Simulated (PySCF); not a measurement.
# NdF₆ (-3): ligand-field states

What do calculations give for the ligand-field states of NdF₆ (-3)?

Programs: PySCF 2.14.0, with routines of our own; each step states its level. All values are computed. Atoms count from 0.

## 1. The starting structure

7 atoms, charge -3, states of the metal's open shell are computed; geometry from: model geometry, bond lengths from ionic radii.

## 2. Ligand-field states: state-averaged CASSCF in water

What the job is given:

```
{"job": {"kind": "lf", "basis": {"metal": "x2c-TZVPall", "ligand": "x2c-SVPall"}, "nevpt": false, "solvent": "water"}, "charge": -3, "metal": "Nd", "open_shell": "f3"}
Nd     0.000000     0.000000     0.000000
F      0.000000     0.000000     2.283000
F      0.000000     0.000000    -2.283000
F      2.283000     0.000000     0.000000
F     -2.283000     0.000000     0.000000
F      0.000000     2.283000     0.000000
F     -0.000000    -2.283000     0.000000
```

Method: state-averaged CASSCF of the metal f shell, state-interaction spin-orbit coupling.

Command:

```sh
> OMP_NUM_THREADS=1 python lf_run.py task.json out
```

The driver reads the jobs from task.json and runs them one after another.

What it wrote:

```text
basis functions 188, electrons 117, active (3e, 7o)
stage 1: DIIS on the effective Fock matrix, level shift 0.30
cycle   1  E = -10209.7100599610  dE = -1.021e+04  max|g| = 3.274e+00
cycle   2  E = -10215.7356687774  dE = -6.026e+00  max|g| = 2.178e+00
cycle   3  E = -10217.1399151537  dE = -1.404e+00  max|g| = 1.146e+00
cycle   4  E = -10217.4098504664  dE = -2.699e-01  max|g| = 1.313e-01
cycle   5  E = -10217.4288258596  dE = -1.898e-02  max|g| = 3.689e-02
cycle   6  E = -10217.4288691540  dE = -4.329e-05  max|g| = 3.108e-02
cycle   7  E = -10217.4301288908  dE = -1.260e-03  max|g| = 2.292e-02
cycle   8  E = -10217.4306045589  dE = -4.757e-04  max|g| = 1.448e-02
cycle   9  E = -10217.4307926520  dE = -1.881e-04  max|g| = 7.863e-03
cycle  10  E = -10217.4308298647  dE = -3.721e-05  max|g| = 8.833e-03
cycle  11  E = -10217.4308527638  dE = -2.290e-05  max|g| = 7.777e-03
cycle  12  E = -10217.4308739671  dE = -2.120e-05  max|g| = 5.504e-03
cycle  13  E = -10217.4308859435  dE = -1.198e-05  max|g| = 4.747e-03
cycle  14  E = -10217.4308960849  dE = -1.014e-05  max|g| = 3.765e-03
cycle  15  E = -10217.4309022622  dE = -6.177e-06  max|g| = 3.202e-03
cycle  16  E = -10217.4309058234  dE = -3.561e-06  max|g| = 3.432e-03
cycle  17  E = -10217.4309087837  dE = -2.960e-06  max|g| = 2.986e-03
cycle  18  E = -10217.4309103202  dE = -1.536e-06  max|g| = 2.397e-03
cycle  19  E = -10217.4309113477  dE = -1.028e-06  max|g| = 2.455e-03
cycle  20  E = -10217.4309121320  dE = -7.843e-07  max|g| = 2.081e-03
cycle  21  E = -10217.4309128435  dE = -7.115e-07  max|g| = 1.520e-03
cycle  22  E = -10217.4309133145  dE = -4.710e-07  max|g| = 1.430e-03
cycle  23  E = -10217.4309137243  dE = -4.098e-07  max|g| = 1.332e-03
cycle  24  E = -10217.4309140683  dE = -3.440e-07  max|g| = 1.231e-03
cycle  25  E = -10217.4309143631  dE = -2.948e-07  max|g| = 1.101e-03
cycle  26  E = -10217.4309146300  dE = -2.669e-07  max|g| = 1.298e-03
stage 2: quasi-Newton rotations from the point of smallest gradient
cycle  28  E = -10217.4309158851  dE = -1.522e-06  max|g| = 2.310e-04
cycle  29  E = -10217.4309159880  dE = -1.029e-07  max|g| = 1.708e-04
cycle  30  E = -10217.4309160062  dE = -1.821e-08  max|g| = 2.559e-05
cycle  31  E = -10217.4309160069  dE = -7.585e-10  max|g| = 7.672e-06
converged average energy = -10217.4309160069

 mult deg   label        CASSCF/cm-1   NEVPT2/cm-1
   4   1   4A2u                0.0
   4   3   4T2u              217.5
   4   2   4Eu               385.2
   4   3   4T1u              757.6
   4   1   4A1u              800.4
   4   3   4T2u              865.4
   2   3   2T1u            14305.2
   2   3   2T2u            14382.4
   4   3   4T1u            14554.4
   2   2   2Eu             14693.7
   2   3   2T1u            14713.9
   4   1   4A1u            14765.0
   4   3   4T2u            14876.3
   4   1   4A2u            15122.2
   2   3   2T2u            18968.2
   2   2   2Eu             18983.1
   2   3   2T1u            19053.4
   2   1   2A1u            19094.9
   2   3   2T1u            21320.3
   2   3   2T2u            21433.7
   2   1   2A2u            21685.2
   2   3   2T2u            21980.4
   2   2   2Eu             22035.6
   2   3   2T1u            22097.5
   4   3   4T2u            22366.4
   4   2   4Eu             22862.8
   4   3   4T1u            23312.6
   4   1   4A1u            23937.8
   2   3   2T2u            26306.8
   2   2   2Eu             26430.2
   2   3   2T1u            26431.1
   2   3   2T2u            34337.2
   2   3   2T1u            34511.5
   2   1   2A1u            34512.4
   2   2   2Eu             34730.2
   2   3   2T2u            34918.8
   2   1   2A2u            35140.0
   2   1   2A1u            35541.5
   2   3   2T1u            35571.9
   2   2   2Eu             35603.7
   2   3   2T2u            35689.4
   2   3   2T1u            35760.0
   2   3   2T2u            35996.3
   2   2   2Eu             36014.9
   4   3   4T2u            36870.4
   4   2   4Eu             37664.0
   2   3   2T1u            39652.7
   2   2   2Eu             39678.8
   2   3   2T1u            39919.1
   2   3   2T2u            40126.1
   2   2   2Eu             40463.2
   2   3   2T2u            41198.7
   2   3   2T1u            47982.5
   2   3   2T2u            48114.6
   2   1   2A2u            48521.0
   2   3   2T2u            60944.2
   2   2   2Eu             60991.5
   2   3   2T1u            61114.6
   2   1   2A1u            61228.4
   2   1   2A2u            86470.6

spin-orbit levels / cm-1
      0.00  x4  4T2u 0.44 4A2u 0.24 4Eu 0.16
    148.35  x2  4Eu 0.44 4T2u 0.33 4T2u 0.21
    479.04  x4  4T1u 0.44 4T2u 0.34 4A1u 0.16
   1997.73  x4  4T2u 0.33 4Eu 0.26 4T2u 0.21
   2005.22  x2  4T2u 0.48 4Eu 0.33 4T1u 0.17
   2289.00  x4  4T1u 0.38 4T2u 0.23 4A1u 0.22
   2324.29  x2  4T2u 0.45 4T1u 0.40 4T2u 0.13
   4029.37  x2  4Eu 0.45 4T2u 0.45 4T1u 0.05
   4038.96  x4  4T2u 0.37 4Eu 0.21 4A2u 0.20
   4351.56  x2  4T1u 0.66 4Eu 0.15 4T2u 0.14
   4356.79  x4  4T2u 0.41 4A1u 0.27 4T2u 0.13
   4398.26  x2  4T1u 0.59 4T2u 0.28 4T2u 0.11
   6078.33  x4  4T2u 0.48 4A2u 0.23 4Eu 0.23
   6190.79  x2  4Eu 0.52 4T2u 0.42 4T2u 0.05
   6540.60  x4  4T1u 0.43 4T2u 0.34 4T2u 0.12
   6622.72  x4  4T1u 0.43 4A1u 0.28 4T2u 0.22
   6659.25  x2  4T2u 0.81 4T1u 0.11 4Eu 0.06
  15403.81  x2  2T1u 0.79 2A1u 0.07 2T1u 0.05
  15563.56  x4  2T2u 0.37 4T1u 0.22 4T2u 0.10
  15695.66  x4  4T1u 0.26 2Eu 0.20 2T1u 0.19
```

It took 36 s on 1 thread of Arm Neoverse V1, shared host; peak memory 0.55 GiB.

Warnings kept with the result: spin Hamiltonian not valid, low-lying orbital states.

From this job:

```csv
quantity,value
spin-orbit constant ζ,919 cm⁻¹
```

Powder susceptibility:

```csv
T (K),χT (cm³ K/mol),μ(eff)
2,0.737,2.43
5,0.752,2.45
10,0.778,2.49
20,0.830,2.58
30,0.881,2.65
50,0.980,2.80
75,1.087,2.95
100,1.173,3.06
150,1.300,3.22
200,1.389,3.33
250,1.455,3.41
300,1.505,3.47
```

## 3. Ligand-field states: state-averaged CASSCF (axial bond length × 0.9) in water

What the job is given:

```
{"job": {"kind": "lf", "basis": {"metal": "x2c-TZVPall", "ligand": "x2c-SVPall"}, "nevpt": false, "solvent": "water", "reuse": true}, "charge": -3, "metal": "Nd", "open_shell": "f3"}
Nd     0.000000     0.000000     0.000000
F      0.000000     0.000000     2.054700
F      0.000000     0.000000    -2.054700
F      2.283000     0.000000     0.000000
F     -2.283000     0.000000     0.000000
F      0.000000     2.283000     0.000000
F     -0.000000    -2.283000     0.000000
```

With the program's defaults for keys left out, this is: state-averaged CASSCF of the metal f shell, state-interaction spin-orbit coupling.

What it wrote:

```text
basis functions 188, electrons 117, active (3e, 7o)
start from the orbitals of the previous structure
stage 1: DIIS on the effective Fock matrix, level shift 0.30
cycle   1  E = -10215.4695424687  dE = -1.022e+04  max|g| = 2.804e+01
cycle   2  E = -10217.3053795996  dE = -1.836e+00  max|g| = 4.619e-01
cycle   3  E = -10217.3852024078  dE = -7.982e-02  max|g| = 1.280e-01
cycle   4  E = -10217.3870699399  dE = -1.868e-03  max|g| = 1.034e-01
cycle   5  E = -10217.3978815042  dE = -1.081e-02  max|g| = 3.959e-02
cycle   6  E = -10217.3992352489  dE = -1.354e-03  max|g| = 2.028e-02
cycle   7  E = -10217.3994988859  dE = -2.636e-04  max|g| = 8.637e-03
cycle   8  E = -10217.3995678850  dE = -6.900e-05  max|g| = 1.075e-02
cycle   9  E = -10217.3996145546  dE = -4.667e-05  max|g| = 4.570e-03
cycle  10  E = -10217.3996236990  dE = -9.144e-06  max|g| = 2.424e-03
cycle  11  E = -10217.3996269390  dE = -3.240e-06  max|g| = 1.451e-03
cycle  12  E = -10217.3996276609  dE = -7.219e-07  max|g| = 8.138e-04
cycle  13  E = -10217.3996278498  dE = -1.889e-07  max|g| = 5.941e-04
cycle  14  E = -10217.3996279297  dE = -7.994e-08  max|g| = 4.658e-04
cycle  15  E = -10217.3996279752  dE = -4.547e-08  max|g| = 3.280e-04
cycle  16  E = -10217.3996280021  dE = -2.686e-08  max|g| = 1.822e-04
cycle  17  E = -10217.3996280098  dE = -7.698e-09  max|g| = 1.184e-04
cycle  18  E = -10217.3996280132  dE = -3.411e-09  max|g| = 8.397e-05
cycle  19  E = -10217.3996280144  dE = -1.257e-09  max|g| = 6.045e-05
cycle  20  E = -10217.3996280151  dE = -6.421e-10  max|g| = 4.483e-05
cycle  21  E = -10217.3996280154  dE = -3.711e-10  max|g| = 3.515e-05
cycle  22  E = -10217.3996280156  dE = -2.055e-10  max|g| = 2.364e-05
cycle  23  E = -10217.3996280157  dE = -8.367e-11  max|g| = 1.910e-05
cycle  24  E = -10217.3996280158  dE = -4.547e-11  max|g| = 1.426e-05
cycle  25  E = -10217.3996280158  dE = -2.001e-11  max|g| = 1.212e-05
cycle  26  E = -10217.3996280158  dE = -2.547e-11  max|g| = 9.657e-06
converged average energy = -10217.3996280158

 mult deg   label        CASSCF/cm-1   NEVPT2/cm-1
   4   1   4B1u                0.0
   4   1   4B2u               66.6
   4   1   4B1u              435.2
   4   2   4Eu               527.7
   4   1   4A1u              951.6
   4   1   4B2u             1081.4
   4   2   4Eu              1108.3
   4   1   4A2u             1125.9
   4   1   4A1u             1233.0
   4   2   4Eu              1559.5
   4   1   4A2u            14308.9
   2   2   2Eu             14454.7
   2   1   2A2u            14519.2
   2   2   2Eu             14573.1
   2   1   2B2u            14595.1
   4   2   4Eu             14897.5
   2   1   2B1u            14927.5
   2   2   2Eu             14951.9
   2   1   2A1u            15000.8
   4   1   4A1u            15007.2
   2   1   2A2u            15009.5
   4   2   4Eu             15128.1
   4   1   4B2u            15238.6
   4   1   4B1u            15532.4
   2   1   2B2u            18949.5
   2   1   2B1u            18982.2
   2   2   2Eu             19015.2
   2   1   2A1u            19079.0
   2   2   2Eu             19129.7
   2   1   2A2u            19429.3
   2   1   2A1u            19430.3
   2   2   2Eu             20879.3
   2   1   2B2u            21706.9
   2   1   2A2u            21746.8
   2   1   2B1u            21782.4
   2   2   2Eu             21833.0
   4   1   4B2u            22239.2
   2   1   2B2u            22261.5
   2   2   2Eu             22419.5
   2   1   2B1u            22443.2
   2   1   2A1u            22566.8
   2   2   2Eu             22590.6
   4   2   4Eu             22609.0
   2   1   2A2u            22631.1
   4   1   4B1u            22737.0
   4   1   4A1u            23406.7
   4   2   4Eu             23663.5
   4   1   4A2u            23766.3
   4   1   4A1u            24592.2
   2   2   2Eu             26256.4
   2   1   2A1u            26333.9
   2   1   2A2u            26408.7
   2   2   2Eu             26802.2
   2   1   2B2u            26847.0
   2   1   2B1u            26982.5
   2   2   2Eu             34147.3
   2   1   2B2u            34223.6
   2   1   2B1u            34447.2
   2   2   2Eu             34491.5
   2   1   2A1u            34511.9

spin-orbit levels / cm-1
      0.00  x2  4B2u 0.44 4B1u 0.39 4Eu 0.07
    288.64  x2  4Eu 0.47 4B1u 0.24 4B1u 0.10
    573.08  x2  4Eu 0.26 4A1u 0.22 4Eu 0.17
    762.84  x2  4Eu 0.35 4B2u 0.23 4A2u 0.12
   1008.89  x2  4Eu 0.38 4A2u 0.17 4A1u 0.16
   1970.02  x2  4B2u 0.42 4B1u 0.33 4B1u 0.11
   2392.88  x2  4B1u 0.25 4Eu 0.24 4A1u 0.14
   2400.81  x2  4Eu 0.40 4A1u 0.26 4Eu 0.14
   2630.34  x2  4Eu 0.31 4A1u 0.23 4A2u 0.17
   2707.24  x2  4Eu 0.35 4Eu 0.18 4Eu 0.16
   2745.23  x2  4Eu 0.34 4A2u 0.21 4Eu 0.14
   3956.43  x2  4B2u 0.44 4B1u 0.35 4B1u 0.11
   4423.67  x2  4Eu 0.39 4A1u 0.30 4B2u 0.09
   4434.73  x2  4Eu 0.26 4B1u 0.24 4Eu 0.20
   4672.92  x2  4Eu 0.44 4A1u 0.17 4Eu 0.13
   4706.26  x2  4B2u 0.33 4A1u 0.20 4Eu 0.13
   4792.28  x2  4Eu 0.35 4Eu 0.32 4Eu 0.17
   4825.36  x2  4Eu 0.47 4A2u 0.20 4A1u 0.13
   5936.87  x2  4B2u 0.47 4B1u 0.38 4B1u 0.10
   6430.88  x2  4Eu 0.38 4B1u 0.26 4Eu 0.13
   6532.33  x2  4Eu 0.41 4A1u 0.28 4B1u 0.15
   6825.30  x2  4A2u 0.29 4Eu 0.21 4Eu 0.16
   6923.12  x2  4Eu 0.49 4B2u 0.34 4A1u 0.10
   6974.62  x2  4Eu 0.48 4A1u 0.36 4B2u 0.10
   7101.32  x2  4Eu 0.41 4A2u 0.28 4A1u 0.16
   7214.13  x2  4Eu 0.89 4B2u 0.03
  15544.62  x2  2A2u 0.27 2Eu 0.23 2Eu 0.15
  15712.20  x2  2Eu 0.28 4A2u 0.24 4Eu 0.23
  15829.74  x2  2B2u 0.30 2Eu 0.20 4Eu 0.12
  15876.92  x2  2Eu 0.24 2A1u 0.17 2Eu 0.13
```

Wall time 24 s (1 thread of Arm Neoverse V1, shared host); peak memory 0.56 GiB.

Warnings kept with the result: spin Hamiltonian not valid, low-lying orbital states.

Key values:

```csv
quantity,value
spin-orbit constant ζ,915 cm⁻¹
```

Powder susceptibility:

```csv
T (K),χT (cm³ K/mol),μ(eff)
2,1.121,2.99
20,1.136,3.02
100,1.201,3.10
300,1.376,3.32
```

## 4. Ligand-field states: state-averaged CASSCF (axial bond length × 0.95) in water

The job, as its differences from that of step 3:

```diff
@@ -2,4 +2,4 @@
 Nd     0.000000     0.000000     0.000000
-F      0.000000     0.000000     2.054700
-F      0.000000     0.000000    -2.054700
+F      0.000000     0.000000     2.168800
+F      0.000000     0.000000    -2.168800
 F      2.283000     0.000000     0.000000
```

Level: state-averaged CASSCF of the metal f shell, state-interaction spin-orbit coupling.

What it wrote:

```text
basis functions 188, electrons 117, active (3e, 7o)
start from the orbitals of the previous structure
stage 1: DIIS on the effective Fock matrix, level shift 0.30
cycle   1  E = -10216.7706164188  dE = -1.022e+04  max|g| = 1.819e+01
cycle   2  E = -10217.3941376689  dE = -6.235e-01  max|g| = 3.213e-01
cycle   3  E = -10217.4197694740  dE = -2.563e-02  max|g| = 7.873e-02
cycle   4  E = -10217.4209210150  dE = -1.152e-03  max|g| = 5.616e-02
cycle   5  E = -10217.4232561166  dE = -2.335e-03  max|g| = 1.976e-02
cycle   6  E = -10217.4235169914  dE = -2.609e-04  max|g| = 6.984e-03
cycle   7  E = -10217.4235816675  dE = -6.468e-05  max|g| = 3.919e-03
cycle   8  E = -10217.4235932938  dE = -1.163e-05  max|g| = 2.358e-03
cycle   9  E = -10217.4235960570  dE = -2.763e-06  max|g| = 1.160e-03
cycle  10  E = -10217.4235975730  dE = -1.516e-06  max|g| = 1.186e-03
cycle  11  E = -10217.4235983623  dE = -7.893e-07  max|g| = 6.860e-04
cycle  12  E = -10217.4235985581  dE = -1.958e-07  max|g| = 4.896e-04
cycle  13  E = -10217.4235986328  dE = -7.467e-08  max|g| = 3.057e-04
cycle  14  E = -10217.4235986713  dE = -3.845e-08  max|g| = 2.179e-04
cycle  15  E = -10217.4235986903  dE = -1.907e-08  max|g| = 1.690e-04
cycle  16  E = -10217.4235987004  dE = -1.010e-08  max|g| = 9.758e-05
cycle  17  E = -10217.4235987049  dE = -4.478e-09  max|g| = 7.302e-05
cycle  18  E = -10217.4235987071  dE = -2.206e-09  max|g| = 5.887e-05
cycle  19  E = -10217.4235987081  dE = -1.022e-09  max|g| = 4.247e-05
cycle  20  E = -10217.4235987086  dE = -4.238e-10  max|g| = 3.280e-05
cycle  21  E = -10217.4235987088  dE = -2.256e-10  max|g| = 2.544e-05
cycle  22  E = -10217.4235987089  dE = -1.419e-10  max|g| = 1.912e-05
cycle  23  E = -10217.4235987090  dE = -1.019e-10  max|g| = 1.669e-05
cycle  24  E = -10217.4235987091  dE = -6.366e-11  max|g| = 1.440e-05
cycle  25  E = -10217.4235987091  dE = -4.366e-11  max|g| = 1.124e-05
cycle  26  E = -10217.4235987092  dE = -3.092e-11  max|g| = 9.770e-06
converged average energy = -10217.4235987092

 mult deg   label        CASSCF/cm-1   NEVPT2/cm-1
   4   1   4B1u                0.0
   4   1   4B2u              128.0
   4   2   4Eu               335.8
   4   1   4B1u              358.2
   4   1   4A1u              597.2
   4   2   4Eu               876.0
   4   1   4A2u              877.5
   4   1   4B2u              931.5
   4   1   4A1u              939.1
   4   2   4Eu              1089.4
   2   2   2Eu             14343.7
   2   1   2A2u            14366.6
   4   1   4A2u            14421.9
   2   2   2Eu             14433.8
   2   1   2B2u            14445.4
   4   2   4Eu             14680.1
   2   1   2B1u            14766.5
   2   2   2Eu             14792.3
   2   1   2A1u            14797.1
   2   1   2A2u            14812.0
   4   1   4A1u            14837.8
   4   2   4Eu             14951.5
   4   1   4B2u            14995.1
   4   1   4B1u            15254.8
   2   1   2B2u            18944.8
   2   1   2B1u            18963.5
   2   2   2Eu             18974.7
   2   1   2A1u            19009.1
   2   2   2Eu             19056.6
   2   1   2A2u            19191.5
   2   1   2A1u            19196.6
   2   2   2Eu             21120.0
   2   1   2A2u            21487.2
   2   1   2B2u            21560.3
   2   2   2Eu             21561.9
   2   1   2B1u            21715.9
   2   1   2B2u            22019.6
   2   1   2B1u            22149.6
   2   2   2Eu             22154.7
   2   1   2A1u            22216.7
   2   2   2Eu             22229.3
   2   1   2A2u            22281.4
   4   1   4B2u            22289.9
   4   2   4Eu             22425.6
   4   1   4B1u            22790.3
   4   1   4A1u            23050.7
   4   2   4Eu             23423.2
   4   1   4A2u            23461.8
   4   1   4A1u            24156.1
   2   2   2Eu             26251.0
   2   1   2A1u            26345.0
   2   1   2A2u            26378.4
   2   1   2B2u            26518.0
   2   2   2Eu             26564.0
   2   1   2B1u            26647.3
   2   2   2Eu             34252.8
   2   1   2B2u            34281.8
   2   2   2Eu             34477.0
   2   1   2A1u            34495.2
   2   1   2A2u            34522.6

spin-orbit levels / cm-1
      0.00  x2  4B2u 0.40 4B1u 0.31 4B1u 0.11
    107.81  x2  4Eu 0.46 4B1u 0.18 4B1u 0.15
    292.79  x2  4Eu 0.30 4A1u 0.27 4B1u 0.14
    581.54  x2  4Eu 0.39 4B2u 0.22 4A1u 0.15
    672.25  x2  4Eu 0.41 4Eu 0.17 4A1u 0.17
   1971.33  x2  4B2u 0.40 4B1u 0.22 4B1u 0.20
   2144.54  x2  4Eu 0.29 4B1u 0.20 4A1u 0.14
   2150.93  x2  4Eu 0.43 4A1u 0.28 4Eu 0.11
   2413.15  x2  4Eu 0.31 4A1u 0.23 4A2u 0.16
   2434.27  x2  4Eu 0.30 4Eu 0.20 4A1u 0.19
   2466.77  x2  4Eu 0.32 4Eu 0.22 4A2u 0.16
   3985.28  x2  4B2u 0.42 4B1u 0.23 4B1u 0.21
   4178.03  x2  4Eu 0.42 4A1u 0.33 4B2u 0.08
   4186.91  x2  4Eu 0.32 4B1u 0.17 4B1u 0.13
   4469.89  x2  4Eu 0.50 4A1u 0.11 4A2u 0.09
   4479.45  x2  4B2u 0.29 4A1u 0.25 4Eu 0.15
   4510.60  x2  4Eu 0.44 4A1u 0.17 4A2u 0.17
   4533.72  x2  4Eu 0.39 4Eu 0.24 4A2u 0.16
   6012.88  x2  4B2u 0.46 4B1u 0.29 4B1u 0.17
   6210.88  x2  4Eu 0.45 4B1u 0.19 4B1u 0.15
   6314.26  x2  4Eu 0.41 4A1u 0.34 4B1u 0.15
   6632.03  x2  4A2u 0.29 4Eu 0.21 4Eu 0.16
   6694.30  x2  4Eu 0.43 4B2u 0.28 4Eu 0.11
   6738.91  x2  4Eu 0.49 4A1u 0.31 4B2u 0.13
   6787.37  x2  4Eu 0.36 4A2u 0.29 4A1u 0.23
   6825.23  x2  4Eu 0.74 4B2u 0.12 4Eu 0.05
  15454.49  x2  2Eu 0.43 2A2u 0.29 2Eu 0.05
  15607.83  x2  4A2u 0.22 2Eu 0.18 4Eu 0.16
  15658.89  x2  2B2u 0.28 2Eu 0.17 4Eu 0.15
  15746.53  x2  2Eu 0.22 2A1u 0.14 4Eu 0.14
```

Run time: 23 s. Hardware: 1 thread of Arm Neoverse V1, shared host; peak memory 0.57 GiB.

Warnings kept with the result: spin Hamiltonian not valid, low-lying orbital states.

From this job:

```csv
quantity,value
spin-orbit constant ζ,917 cm⁻¹
```

Powder susceptibility:

```csv
T (K),χT (cm³ K/mol),μ(eff)
2,1.032,2.87
20,1.064,2.92
100,1.173,3.06
300,1.454,3.41
```

[end of part 1 of 2]
